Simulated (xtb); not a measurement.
**C3H7BF− (SMILES C=C[BH2-]CF): GFN0-xTB**

What is the vertical singlet–triplet gap of C3H7BF− at GFN0-xTB? 

Program for the calculation: xtb 6.7.1.

3 further runs of the same task are left out: 3 set aside as unsound or not needed.

## Step 1: Starting point

The species is C3H7BF− (12 atoms), meant as a singlet with charge -1. SMILES: `C=C[BH2-]CF`. The shape is that of a GFN2-xTB optimisation. This is one conformer, not always the lowest.

Bond lengths: C1–C2 1.325 Å, C2–B3 1.616 Å, B3–C4 1.650 Å, C4–F5 1.413 Å, C1–H6 1.091 Å, C1–H7 1.083 Å, C2–H8 1.094 Å, B3–H9 1.213 Å, B3–H10 1.222 Å, C4–H11 1.100 Å, C4–H12 1.101 Å. Some angles: C1–C2–B3 127.2°, C2–B3–C4 110.1°, B3–C4–F5 115.6°, C1–C2–H8 115.5°, B3–C2–H8 117.3°, C2–C1–H6 124.2°, C2–C1–H7 121.4°, C2–B3–H9 110.9°, C2–B3–H10 110.3°, C4–B3–H9 110.0°.

## Step 2: Energy and forces at GFN0-xTB

File mol.xyz:

```xyz
12

C     -0.86394000     1.56927000     1.26156000
C     -0.67802000     0.52093000     0.47331000
B      0.72310000    -0.01287000    -0.12982000
C      0.46481000    -1.33724000    -1.07981000
F      0.00251000    -2.49135000    -0.40773000
H     -1.83685000     1.88753000     1.63991000
H     -0.03594000     2.18938000     1.58072000
H     -1.58166000    -0.03670000     0.21145000
H      1.50104000    -0.28542000     0.75971000
H      1.21618000     0.83011000    -0.86366000
H     -0.29255000    -1.15974000    -1.85788000
H      1.38131000    -1.67389000    -1.58776000
```

The run is started by

```
$ xtb -c -1 --grad --gfn 0 --parallel 1 -- mol.xyz | tee out.txt
```

What it wrote:

```text
* xtb version 6.7.1
[...]
          :  # basis functions                  34          :
[...]
          :  # electrons                        30          :
[...]
 Zeroth order Hamiltonian       ...        0 min,  0.000 sec ( 13.081%)
[...]
         ::                     SUMMARY                     ::
         :::::::::::::::::::::::::::::::::::::::::::::::::::::
         :: total energy             -16.855454860414 Eh    ::
         :: gradient norm              0.038289364936 Eh/a0 ::
         :: HOMO-LUMO gap              4.412437194444 eV    ::
         ::.................................................::
         :: H0 energy                -15.834232104554 Eh    ::
         :: repulsion energy           0.189309374444 Eh    ::
         :: electrostat energy        -1.169180250675 Eh    ::
         :: -> Gsolv                   0.000000000000 Eh    ::
         ::    -> Gsasa                0.000000000000 Eh    ::
         ::    -> Gshift               0.000000000000 Eh    ::
         :: dispersion energy         -0.003118444711 Eh    ::
         :: short-range corr.         -0.038233434918 Eh    ::
         :: add. restraining           0.000000000000 Eh    ::
         :: total charge              -1.000000000000 e     ::
         :::::::::::::::::::::::::::::::::::::::::::::::::::::
[...]
        15        2.0000           -0.4190376             -11.4026 (HOMO)
        16                         -0.2568835              -6.9902 (LUMO)
[...]
     #   Z          covCN         q      C6AA      α(0)
     1   6 C        2.831    -0.439    43.463    10.769
     2   6 C        2.798    -0.082    31.704     9.195
     3   5 B        3.613    -0.192    40.742    10.276
     4   6 C        3.513     0.039    23.523     7.218
     5   9 F        0.781    -0.310    12.486     4.070
     6   1 H        0.924     0.034     2.534     2.489
     7   1 H        0.925     0.057     2.232     2.336
     8   1 H        0.924     0.022     2.699     2.569
     9   1 H        0.920     0.000     3.051     2.732
    10   1 H        0.914    -0.018     3.387     2.878
    11   1 H        0.923    -0.047     4.014     3.133
    12   1 H        0.923    -0.065     4.474     3.308
[...]
     #   Z sym  total        # sym  WBO       # sym  WBO       # sym  WBO
 ---------------------------------------------------------------------------
     1   6 C    3.991 --     2 C    2.008     7 H    0.976     6 H    0.974
     2   6 C    3.847 --     1 C    2.008     8 H    0.976     3 B    0.859
     3   5 B    3.454 --     4 C    0.867     2 C    0.859     9 H    0.844
                            10 H    0.840
     4   6 C    3.711 --    12 H    0.981    11 H    0.980     5 F    0.877
                             3 B    0.867
     5   9 F    0.961 --     4 C    0.877
     6   1 H    0.988 --     1 C    0.974
     7   1 H    0.990 --     1 C    0.976
     8   1 H    0.992 --     2 C    0.976
     9   1 H    0.863 --     3 B    0.844
    10   1 H    0.863 --     3 B    0.840
    11   1 H    1.011 --     4 C    0.980
[...]
          | TOTAL ENERGY              -16.855454860414 Eh   |
          | GRADIENT NORM               0.038289364936 Eh/α |
          | HOMO-LUMO GAP               4.412437194444 eV   |
           -------------------------------------------------
[...]
```

Standard error:

```text
normal termination of xtb
```

Run time: 0.044 s. Hardware: 1 thread of Intel Xeon Platinum 8375C at 2.90GHz (Ice Lake), shared host.

## Step 3: The triplet at the same level

File coord:

```
$coord angs
    -0.8639400     1.5692700     1.2615600  C
    -0.6780200     0.5209300     0.4733100  C
     0.7231000    -0.0128700    -0.1298200  B
     0.4648100    -1.3372400    -1.0798100  C
     0.0025100    -2.4913500    -0.4077300  F
    -1.8368500     1.8875300     1.6399100  H
    -0.0359400     2.1893800     1.5807200  H
    -1.5816600    -0.0367000     0.2114500  H
     1.5010400    -0.2854200     0.7597100  H
     1.2161800     0.8301100    -0.8636600  H
    -0.2925500    -1.1597400    -1.8578800  H
     1.3813100    -1.6738900    -1.5877600  H
$end
```

The run is started by

```
$ xtb coord -c -1 -u 2 --grad --json --gfn 0 --parallel 1 > xtb.out 2> xtb.err
```

What it wrote, shortened:

```text
* xtb version 6.7.1
[...]
          :  # basis functions                  34          :
[...]
          :  # electrons                        30          :
[...]
 Zeroth order Hamiltonian       ...        0 min,  0.000 sec ( 12.218%)
[...]
         ::                     SUMMARY                     ::
         :::::::::::::::::::::::::::::::::::::::::::::::::::::
         :: total energy             -16.693303050150 Eh    ::
         :: gradient norm              0.244882499989 Eh/a0 ::
         :: HOMO-LUMO gap              3.116221961082 eV    ::
         ::.................................................::
         :: H0 energy                -15.672080294290 Eh    ::
         :: repulsion energy           0.189309374444 Eh    ::
         :: electrostat energy        -1.169180250675 Eh    ::
         :: -> Gsolv                   0.000000000000 Eh    ::
         ::    -> Gsasa                0.000000000000 Eh    ::
         ::    -> Gshift               0.000000000000 Eh    ::
         :: dispersion energy         -0.003118444711 Eh    ::
         :: short-range corr.         -0.038233434918 Eh    ::
         :: add. restraining           0.000000000000 Eh    ::
         :: total charge              -1.000000000000 e     ::
         :::::::::::::::::::::::::::::::::::::::::::::::::::::
[...]
        16        1.0000           -0.2568835              -6.9902 (HOMO)
        17                         -0.1423645              -3.8739 (LUMO)
[...]
          | TOTAL ENERGY              -16.693303050150 Eh   |
          | GRADIENT NORM               0.244882499989 Eh/α |
          | HOMO-LUMO GAP               3.116221961082 eV   |
           -------------------------------------------------
[...]
```

Standard error:

```text
normal termination of xtb
```

Wall time 0.038 s (1 thread of Intel Xeon Platinum 8375C at 2.90GHz (Ice Lake), shared host).

## Step 4: Results

At GFN0-xTB:

| quantity | value |
| --- | --- |
| singlet: total energy | -16.85545 Eh |
| singlet: HOMO energy | -11.40 eV |
| singlet: LUMO energy | -6.99 eV |
| singlet: HOMO–LUMO gap | 4.41 eV |
| singlet: dispersion energy | -8.19 kJ/mol |
| singlet: largest force on an atom | 1.458 eV/Å |
| singlet: mean polarisability (D4 model) | 61.0 bohr³ |
| triplet: total energy | -16.69330 Eh |
| triplet: HOMO energy (partly filled) | -6.99 eV |
| triplet: LUMO energy | -3.87 eV |
| triplet: dispersion energy | -8.19 kJ/mol |
| triplet: largest force on an atom | 8.477 eV/Å |
| triplet: mean polarisability (D4 model) | 61.0 bohr³ |
| vertical energy of the triplet above the singlet | 4.412 eV |

What this shows: The method runs without spin polarisation, so open shells lack the exchange term that lowers high spin: such gaps come out too high and can have the wrong sign. The largest force (singlet) is 1.46 eV/Å: the shape isn't a stationary point for this species at this level. At this shape the triplet lies 4.41 eV (102 kcal/mol) above the singlet. For an anion a state so high probably lies above electron detachment.
